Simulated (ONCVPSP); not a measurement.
# An ONCV potential for francium, from input to tests

Task: generate the file, and judge it by its errors in other configurations, its logarithmic derivatives, its ghosts and its cutoff.

The numbers are computed with ONCVPSP 4.0.1 (PBEsol, scalar-relativistic, spin-unpolarised reference atom).

### 1 Settings

Typed settings, in words:

```json
{
 "element": "francium (Fr, Z = 87)",
 "type": "optimised norm-conserving Vanderbilt (ONCV)",
 "frozen core": "[Xe] 4f14 5d10",
 "valence charge": "9",
 "reference configuration": "6s2 6p6 7s0.5 7p0.5",
 "partial waves": "6s+7s: rc 3.40 bohr, ncon 4, nbas 7, qcut 4.6 1/bohr, 3 projectors, debl 1.5 Ha; 6p+7p: rc 2.95 bohr, ncon 4, nbas 8, qcut 5.2 1/bohr, 3 projectors, debl 2.8 Ha; d scattering state at 0.12 Ha: rc 2.95 bohr, ncon 3, nbas 7, qcut 2.9 1/bohr, local",
 "local potential": "the d channel",
 "core correction": "Teter function, fcfact 5.5, rcfact 1.1"
}
```

The nodes and maxima of the atom's own shells, from an earlier all-electron run, set the scale for the radii.

All-electron outer shells of the reference configuration (PBEsol, scalar-relativistic, ld1.x):

```json
{"shell": "5d", "level (eV)": "-58.40", "outermost node (bohr)": "0.47", "outermost maximum (bohr)": "0.90"}
{"shell": "6s", "level (eV)": "-29.32", "outermost node (bohr)": "0.88", "outermost maximum (bohr)": "1.58"}
{"shell": "6p", "level (eV)": "-13.00", "outermost node (bohr)": "1.01", "outermost maximum (bohr)": "1.93"}
{"shell": "7s", "level (eV)": "-2.56", "outermost node (bohr)": "2.11", "outermost maximum (bohr)": "4.47"}
{"shell": "7p", "level (eV)": "-0.97", "outermost node (bohr)": "2.79", "outermost maximum (bohr)": "7.18"}
{"shell": "6d", "level (eV)": "-0.63", "outermost node (bohr)": "1.28", "outermost maximum (bohr)": "3.94"}
```

### 2 The generation run

The input, Fr.dat:

```
# ATOM AND REFERENCE CONFIGURATION
# atsym  z   nc   nv     iexc    psfile
  Fr 87.00   13    4  -116133      upf
#
#   n    l    f
    1    0    2.00
    2    0    2.00
    2    1    6.00
    3    0    2.00
    3    1    6.00
    3    2   10.00
    4    0    2.00
    4    1    6.00
    4    2   10.00
    4    3   14.00
    5    0    2.00
    5    1    6.00
    5    2   10.00
    6    0    2.00
    6    1    6.00
    7    0    0.50
    7    1    0.50
#
# PSEUDOPOTENTIAL AND OPTIMIZATION
# lmax
    2
#
#   l,   rc,      ep,       ncon, nbas, qcut
    0    3.40    0.00    4    7    4.60
    1    2.95    0.00    4    8    5.20
    2    2.95    0.12    3    7    2.90
#
# LOCAL POTENTIAL
# lloc, lpopt,  rc(5),   dvloc0
    2    5    2.95    0.00
#
# VANDERBILT-KLEINMAN-BYLANDER PROJECTORs
# l, nproj, debl
    0    3    1.50
    1    3    2.80
    2    0    3.20
#
# MODEL CORE CHARGE
# icmod, fcfact, rcfact
    3    5.50    1.10
#
# LOG DERIVATIVE ANALYSIS
# epsh1, epsh2, depsh
   -3.00    5.00    0.02
#
# OUTPUT GRID
# rlmax, drl
    6.00    0.01
#
# TEST CONFIGURATIONS
# ncnf
    4
# nvcnf
#   n    l    f
    4
    6    0    2.00
    6    1    6.00
    7    0    1.00
    7    1    0.00
#
    4
    6    0    2.00
    6    1    6.00
    7    0    0.00
    7    1    0.00
#
    4
    6    0    2.00
    6    1    6.00
    7    0    0.50
    7    1    0.00
#
    4
    6    0    2.00
    6    1    6.00
    7    0    0.00
    7    1    1.00
#
```

On the command line:

```bash
$ oncvpsp.x < Fr.dat > Fr.out
```

The output, Fr.out (without the consistency checks and plot data):

```text
ONCVPSP  (Optimized Norm-Conservinng Vanderbilt PSeudopotential)
scalar-relativistic version 4.0.1

#   n    l    f        energy (Ha)
    1    0    2.00    -3.7259217E+03
    2    0    2.00    -6.8164197E+02
    2    1    6.00    -5.7600013E+02
    3    0    2.00    -1.6815594E+02
    3    1    6.00    -1.3839897E+02
    3    2   10.00    -1.1040810E+02
    4    0    2.00    -4.0691365E+01
    4    1    6.00    -3.0955878E+01
    4    2   10.00    -2.0431352E+01
    4    3   14.00    -9.0038937E+00
    5    0    2.00    -8.1794488E+00
    5    1    6.00    -5.3024587E+00
    5    2   10.00    -2.1460539E+00
    6    0    2.00    -1.0773797E+00
    6    1    6.00    -4.7788408E-01
    7    0    0.50    -9.3954063E-02
    7    1    0.50    -3.5724558E-02

Reference configufation results
  iterations    26
  all-electron total energy (Ha)   -2.42523908D+04

Begin loop to  construct optimized pseudo wave functions
and semi-local pseudopoentials for all angular momenta

   Wellstate for l =  0  n =  9
     eigenvalue =   1.4060
     asymptotic potential =   1.9060
     half-point radius =  5.9999

Calculating optimized projector #   1

 for l=   0

    Fraction of norm inside rc  0.988610
    Optimizing pswf for qcut=   4.60 a_B^-1,  ecut=  10.58 Ha
    Residual kinetic energy error=  1.25D-08 Ha

    Energy error per electron        Cutoff
         Ha          eV             Ha
         0.01000     0.27211        1.78
         0.00100     0.02721        4.93
         0.00010     0.00272        6.50
         0.00001     0.00027        7.82

Calculating optimized projector #   2

 for l=   0

    Fraction of norm inside rc  0.123025
    Optimizing pswf for qcut=   4.60 a_B^-1,  ecut=  10.58 Ha
    Residual kinetic energy error=  1.15D-08 Ha

    Energy error per electron        Cutoff
         Ha          eV             Ha
         0.01000     0.27211        1.32
         0.00100     0.02721        4.50
         0.00010     0.00272        6.31
         0.00001     0.00027        7.65

Calculating optimized projector #   3

 for l=   0

    Fraction of norm inside rc  0.183588
    Optimizing pswf for qcut=   4.60 a_B^-1,  ecut=  10.58 Ha
    Residual kinetic energy error=  7.50D-07 Ha

    Energy error per electron        Cutoff
         Ha          eV             Ha
         0.01000     0.27211        5.14
         0.00100     0.02721        7.24
         0.00010     0.00272        8.59
         0.00001     0.00027        9.57

   Wellstate for l =  1  n =  9
     eigenvalue =   2.7643
     asymptotic potential =   3.2643
     half-point radius =  4.7790

Calculating optimized projector #   1

 for l=   1

    Fraction of norm inside rc  0.833348
    Optimizing pswf for qcut=   5.19 a_B^-1,  ecut=  13.49 Ha
    Residual kinetic energy error=  2.25D-08 Ha

    Energy error per electron        Cutoff
         Ha          eV             Ha
         0.01000     0.27211        2.71
         0.00100     0.02721        6.90
         0.00010     0.00272        8.98
         0.00001     0.00027       10.50

Calculating optimized projector #   2

 for l=   1

    Fraction of norm inside rc  0.020521
    Optimizing pswf for qcut=   5.19 a_B^-1,  ecut=  13.49 Ha
    Residual kinetic energy error=  2.09D-08 Ha

    Energy error per electron        Cutoff
         Ha          eV             Ha
         0.01000     0.27211        1.21
         0.00100     0.02721        2.49
         0.00010     0.00272        6.77
         0.00001     0.00027        9.02

Calculating optimized projector #   3

 for l=   1

    Fraction of norm inside rc  0.189946
    Optimizing pswf for qcut=   5.19 a_B^-1,  ecut=  13.49 Ha
    Residual kinetic energy error=  5.04D-05 Ha

    Energy error per electron        Cutoff
         Ha          eV             Ha
         0.01000     0.27211        7.74
         0.00100     0.02721       10.61
         0.00010     0.00272       13.32
         0.00001     0.00027       18.36

WARNING wellstate: moderately localized bound state found for n= 6 l=  2
WARNING scattering state with energy  0.05000000
WARNING will be used for the first projector

   Wellstate for l =  2  n =  6
     eigenvalue =   0.0500
     asymptotic potential =   0.5500
     half-point radius =  5.8237

Calculating optimized projector #   1

 for l=   2

    Fraction of norm inside rc  0.386159
    Optimizing pswf for qcut=   2.89 a_B^-1,  ecut=   4.19 Ha
    Residual kinetic energy error=  1.71D-05 Ha

    Energy error per electron        Cutoff
         Ha          eV             Ha
         0.01000     0.27211        1.99
         0.00100     0.02721        2.87
         0.00010     0.00272        3.71
         0.00001     0.00027        4.67

Construct Vanderbilt / Kleinmman-Bylander projectors

B matrix Hermiticity error, ll=   0
   1   2    5.4944E-05
   1   3    2.1226E-04
   2   3   -4.6583E-05

  Orthonormal projector coefficients  2.4788E+00 -4.0529E-01  8.5438E-02

B matrix Hermiticity error, ll=   1
   1   2    1.1256E-05
   1   3    2.1469E-04
   2   3   -4.5570E-05

  Orthonormal projector coefficients  2.4296E+00 -3.0671E-01  2.1433E-02

Model core correction analysis
  based on d2Exc/dn_idn_j

d2excae - all-electron derivatives

   -2.175148D-02   -1.700853D-02   -1.305947D-03   -5.056951D-04
   -1.700848D-02   -1.914492D-02   -3.917029D-03   -6.878291D-04
   -1.304547D-03   -3.912231D-03   -3.346420D-02   -2.180159D-02
   -5.055546D-04   -6.865852D-04   -2.169103D-02   -3.374723D-02

d2excps - pseudofunction derivatives with no core correction

   -3.777498D-02   -2.175975D-02   -2.486772D-03   -7.285514D-04
   -2.176097D-02   -2.180520D-02   -4.244485D-03   -8.076170D-04
   -2.486094D-03   -4.239665D-03   -3.357056D-02   -2.182042D-02
   -7.284808D-04   -8.063807D-04   -2.170987D-02   -3.375348D-02

rms 2nd derivative error    4.416833E-03

rmatch, rhocmatch    1.5369    1.6949

Teter function model core charge with specified parameters

d2excps - pseudofunction derivatives with core correction

   -2.475207D-02   -1.796554D-02   -1.591962D-03   -5.602272D-04
   -1.796546D-02   -2.040748D-02   -3.995095D-03   -7.419985D-04
   -1.590571D-03   -3.990254D-03   -3.350752D-02   -2.180936D-02
   -5.600907D-04   -7.407599D-04   -2.169881D-02   -3.375054D-02

rms 2nd derivative error    8.880781E-04

Pseudoatom total energy  -19.544255

Diagnostic tests using Vanderbilt-Kleinman-Bylander pseudopotentials
  1 or more projectors used as specified by nproj input data

   l    rcore       rmatch      e in        delta e   norm test  slope test

   0   3.4053669   3.5087612  -1.0773797   0.0000003   1.0001042   1.0000961
   0   3.4053669   3.5087612  -0.0939541   0.0000001   1.0000109   1.0000086
   0   3.4053669   3.5087612   1.4060459   0.0000022   1.0001491   1.0001491

   1   2.9676341   3.0577379  -0.4778841  -0.0000030   1.0000559   1.0000547
   1   2.9676341   3.0577379  -0.0357246   0.0000002   1.0000140   1.0000141
   1   2.9676341   3.0577379   2.7642754   0.0000029   1.0001860   1.0001860

   2   2.9676341   3.0577379   0.0500000   0.0000067   1.0000053   1.0000053

 Testing for bound ghosts
   n   l    E NL Schr. Eq   E Basis Diag.   E Cutoff

   1   0       -1.077379       -1.077379     22.93
   2   0       -0.093954       -0.087168     22.93

   2   1       -0.477887       -0.477874     44.96
   3   1       -0.035724        0.024302     44.96

 Testing for highly-localized positive-energy ghosts
       l    <radius>/rc     E Basis Diag.   E Cutoff

Test configuration 0

   n   l     f        eae           eps        diff
   1   0  2.0000-3725.92172470
   2   0  2.0000 -681.64197420
   2   1  6.0000 -576.00013215
   3   0  2.0000 -168.15593809
   3   1  6.0000 -138.39896888
   3   2 10.0000 -110.40809899
   4   0  2.0000  -40.69136547
   4   1  6.0000  -30.95587805
   4   2 10.0000  -20.43135178
   4   3 14.0000   -9.00389373
   5   0  2.0000   -8.17944883
   5   1  6.0000   -5.30245870
   5   2 10.0000   -2.14605391
   6   0  2.0000   -1.07737973   -1.07737944    2.94D-07
   6   1  6.0000   -0.47788408   -0.47788712   -3.04D-06
   7   0  0.5000   -0.09395406   -0.09395394    1.20D-07
   7   1  0.5000   -0.03572456   -0.03572439    1.73D-07

    Total energies and differences
      AE_ref= -2.42523908D+04  AE_tst= -2.42523908D+04  dif=  0.00D+00
      PS_ref= -1.95442548D+01  PS_tst= -1.95442548D+01  dif= -3.55D-15
      PSP excitation error=  3.55D-15

Test configuration 1

   n   l     f        eae           eps        diff
   1   0  2.0000-3725.89292583
   2   0  2.0000 -681.61315925
   2   1  6.0000 -575.97132875
   3   0  2.0000 -168.12708931
   3   1  6.0000 -138.37012183
   3   2 10.0000 -110.37925153
   4   0  2.0000  -40.66251118
   4   1  6.0000  -30.92702658
   4   2 10.0000  -20.40250219
   4   3 14.0000   -8.97504346
   5   0  2.0000   -8.15062782
   5   1  6.0000   -5.27366543
   5   2 10.0000   -2.11730889
   6   0  2.0000   -1.04856500   -1.04834227    2.23D-04
   6   1  6.0000   -0.44997080   -0.44998560   -1.48D-05
   7   0  1.0000   -0.07974543   -0.07974049    4.94D-06

    Total energies and differences
      AE_ref= -2.42523908D+04  AE_tst= -2.42524199D+04  dif= -2.91D-02
      PS_ref= -1.95442548D+01  PS_tst= -1.95733932D+01  dif= -2.91D-02
      PSP excitation error= -5.88D-06

Test configuration 2

   n   l     f        eae           eps        diff
   1   0  2.0000-3726.08800031
   2   0  2.0000 -681.80819298
   2   1  6.0000 -576.16634395
   3   0  2.0000 -168.32215060
   3   1  6.0000 -138.56517940
   3   2 10.0000 -110.57431086
   4   0  2.0000  -40.85754523
   4   1  6.0000  -31.12204959
   4   2 10.0000  -20.59751623
   4   3 14.0000   -9.17005460
   5   0  2.0000   -8.34547495
   5   1  6.0000   -5.46841937
   5   2 10.0000   -2.31187002
   6   0  2.0000   -1.24264738   -1.24297796   -3.31D-04
   6   1  6.0000   -0.64120160   -0.64120563   -4.03D-06

    Total energies and differences
      AE_ref= -2.42523908D+04  AE_tst= -2.42522740D+04  dif=  1.17D-01
      PS_ref= -1.95442548D+01  PS_tst= -1.94274550D+01  dif=  1.17D-01
      PSP excitation error= -1.17D-05

Test configuration 3

   n   l     f        eae           eps        diff
   1   0  2.0000-3725.98442620
   2   0  2.0000 -681.70464425
   2   1  6.0000 -576.06280693
   3   0  2.0000 -168.21858461
   3   1  6.0000 -138.46161576
   3   2 10.0000 -110.47074608
   4   0  2.0000  -40.75399664
   4   1  6.0000  -31.01850798
   4   2 10.0000  -20.49398029
   4   3 14.0000   -9.06652049
   5   0  2.0000   -8.24204451
   5   1  6.0000   -5.36504755
   5   2 10.0000   -2.20861867
   6   0  2.0000   -1.13973534   -1.13971827    1.71D-05
   6   1  6.0000   -0.54016417   -0.54017210   -7.93D-06
   7   0  0.5000   -0.14481288   -0.14480937    3.51D-06

    Total energies and differences
      AE_ref= -2.42523908D+04  AE_tst= -2.42523640D+04  dif=  2.67D-02
      PS_ref= -1.95442548D+01  PS_tst= -1.95175039D+01  dif=  2.68D-02
      PSP excitation error= -7.36D-06

Test configuration 4

   n   l     f        eae           eps        diff
   1   0  2.0000-3725.94870823
   2   0  2.0000 -681.66897305
   2   1  6.0000 -576.02711869
   3   0  2.0000 -168.18297198
   3   1  6.0000 -138.42600092
   3   2 10.0000 -110.43513146
   4   0  2.0000  -40.71840415
   4   1  6.0000  -30.98291355
   4   2 10.0000  -20.45838510
   4   3 14.0000   -9.03092764
   5   0  2.0000   -8.20644821
   5   1  6.0000   -5.32942748
   5   2 10.0000   -2.17296827
   6   0  2.0000   -1.10429466   -1.10454428   -2.50D-04
   6   1  6.0000   -0.50375069   -0.50375141   -7.20D-07
   7   1  1.0000   -0.04619898   -0.04619854    4.38D-07

    Total energies and differences
      AE_ref= -2.42523908D+04  AE_tst= -2.42523614D+04  dif=  2.94D-02
      PS_ref= -1.95442548D+01  PS_tst= -1.95148709D+01  dif=  2.94D-02
      PSP excitation error=  2.71D-06
```

Run time: 9.2 s. Hardware: 1 thread of Intel Xeon Platinum 8259CL at 2.50GHz, shared host.

The projector energies used in the d channel were 0.050 Ha; the program set a typed value aside.

All-electron and pseudo partial waves u(r) = r·R(r), from the program's wave files:

```tsv
r (bohr)	6p AE	6p PS	6s AE	6s PS
0.170	-0.0513	0.0098	-0.0416	0.1218
0.340	0.2111	0.0398	0.2042	0.2430
0.510	-0.2097	0.0910	-0.3835	0.3618
0.680	-0.3909	0.1636	-0.4344	0.4752
0.850	-0.2523	0.2552	-0.0770	0.5785
1.020	0.0208	0.3600	0.3414	0.6663
1.190	0.2940	0.4691	0.6553	0.7330
1.360	0.5099	0.5716	0.8334	0.7741
1.530	0.6560	0.6571	0.8985	0.7875
1.700	0.7394	0.7179	0.8857	0.7738
1.870	0.7729	0.7499	0.8254	0.7358
2.040	0.7699	0.7536	0.7406	0.6789
2.210	0.7419	0.7331	0.6469	0.6094
2.380	0.6980	0.6943	0.5538	0.5337
2.550	0.6449	0.6439	0.4670	0.4576
2.720	0.5876	0.5875	0.3891	0.3854
2.890	0.5296	0.5296	0.3211	0.3199
3.060	0.4731	0.4731	0.2629	0.2627
3.230	0.4196	0.4196	0.2139	0.2139
3.400	0.3701	0.3700	0.1732	0.1731
3.570	0.3248	0.3248	0.1395	0.1395
3.740	0.2840	0.2840	0.1121	0.1121
3.910	0.2475	0.2475	0.0897	0.0897
4.080	0.2151	0.2151	0.0716	0.0716
4.250	0.1865	0.1865	0.0571	0.0571
4.420	0.1615	0.1615	0.0454	0.0454
```

Densities times 4π (e/bohr³); a dash where the program caps the true core:

```tsv
r (bohr)	pseudo valence	true core	model core
0.170	1.066	–	9.028
0.510	1.218	–	6.974
0.850	1.487	–	4.105
1.190	1.707	9.042	1.784
1.530	1.646	1.754	0.537
1.870	1.278	0.332	0.09745
2.210	0.8136	0.06399	0.007081
2.550	0.4496	0.01258	3.331e-06
2.890	0.231	0.002516	0.0001791
3.230	0.1169	0.0005097	1.415e-05
3.570	0.06047	0.0001046	6.514e-06
3.910	0.03299	2.168e-05	4.74e-06
4.250	0.01949	4.581e-06	3.828e-09
```

### 3 Transferability, from the output's test configurations

Excitation and ionisation energies from 6s2 6p6 7s0.5 7p0.5, with the error of the potential.

```csv
valence configuration,charge,ΔE all-electron (eV),error AE − PS (meV)
6s2 6p6 7s1 7p0,0,-0.793,-0.2
6s2 6p6 7s0 7p0,+1,3.178,-0.3
6s2 6p6 7s0.5 7p0,+0.5,0.728,-0.2
6s2 6p6 7s0 7p1,0,0.800,+0.1
```

### 4 Does it scatter like the atom?

Taken from the files of the generation run. The phase is arctan(r·R′/R) of the radial function R, unwrapped, with energies in Ha. A pole is an energy at which the radial function vanishes at the test radius. The pseudo phase is shifted by a multiple of π to meet the all-electron one at the reference energy. Levels narrower than the energy grid can be missing from the poles. The last column is the largest difference on the grid between −0.5 and +0.5 Ha.

| channel | radius (bohr) | reference (Ha) | poles AE | poles PS | window around the reference with phases within 0.05 rad (Ha) | largest difference near zero (rad) |
| --- | --- | --- | --- | --- | --- | --- |
| s | 3.45 | -0.09 | -1.04, 1.11, 4.25 | -1.04, 1.11, 4.14 | below 4.9 | 0.000 |
| p | 3.00 | -0.04 | -0.18, 2.84 | -0.18, 2.84 | below 4.6 | 0.000 |
| d | 3.00 | 0.05 | -2.14, 0.90, 4.20 | 0.86, 3.55 | -2.1 to 1.3 | 0.007 |

Phases (rad) along the scan:

```tsv
E (Ha)	d AE	d PS	p AE	p PS
-2.98	1.407	-1.734	1.397	1.397
-2.54	1.388	-1.751	1.376	1.376
-2.10	-1.748	-1.775	1.344	1.344
-1.66	-1.805	-1.810	1.289	1.289
-1.22	-1.864	-1.868	1.161	1.161
-0.78	-1.985	-1.990	0.365	0.365
-0.34	-2.413	-2.421	-1.450	-1.450
0.10	-4.068	-4.069	-1.711	-1.711
0.54	-4.575	-4.581	-1.970	-1.970
0.98	-4.734	-4.753	-3.178	-3.179
1.42	-4.863	-4.928	-4.345	-4.345
1.86	-5.135	-5.774	-4.558	-4.558
2.30	-6.845	-7.514	-4.646	-4.646
2.74	-7.588	-7.726	-4.701	-4.701
3.18	-7.731	-7.808	-4.748	-4.748
3.62	-7.797	-7.862	-4.801	-4.802
4.06	-7.841	-7.917	-4.888	-4.890
4.50	-7.880	-8.002	-5.148	-5.167
4.94	-7.922	-8.286	-6.964	-7.076
```

### 5 Convergence and ghost test

From the same output: the cutoffs (Ha) at which the residual kinetic energy of the hardest occupied pseudo-wave falls to 1 and 0.1 mHa per electron are 6.9 Ha and 9.0 Ha.

The program's own ghost test: no bound ghost flagged; no localised positive-energy state flagged.

Cutoff (Ha) at which the first wave of each channel reaches a given error (Ha per electron):

```tsv
error	s	p	d
1.0e-02	1.8	2.7	2.0
3.2e-03	3.8	5.4	2.4
1.0e-03	4.9	6.9	2.9
3.2e-04	5.8	8.1	3.3
1.0e-04	6.5	9.0	3.7
3.2e-05	7.1	9.9	4.1
1.0e-05	7.8	10.5	4.7
```

### 6 Summary of results

```
                                                quantity                          value
  cutoffs for 1 and 0.1 mHa per electron, occupied waves              6.9 Ha and 9.0 Ha
                                            bound ghosts                     none found
                                          GHOST(+) flags             none at low energy
                            largest test error (AE − PS)  -0.3 meV, for 6s2 6p6 7s0 7p0
largest phase difference near zero energy, channels read                      0.007 rad
 rms error of d²Exc/dn², without and with the model core              4.42 and 0.89 mHa
                 projector energies reset by the program                    d: 0.050 Ha
```

In words: By total energies transferability is very good: the largest error is 0.3 meV on 3.2 eV, for 6s2 6p6 7s0 7p0. By its cutoff, 6.9 Ha for the looser tolerance, it is soft on the atom at that tolerance. At the looser tolerance the 6p wave is the slowest; 6s needs 5 Ha. The program's ghost test flags no bound state. Near zero energy the phases of the channels with partial waves agree within 0.007 rad. These are tests on the free atom; a crystal test is still owed.
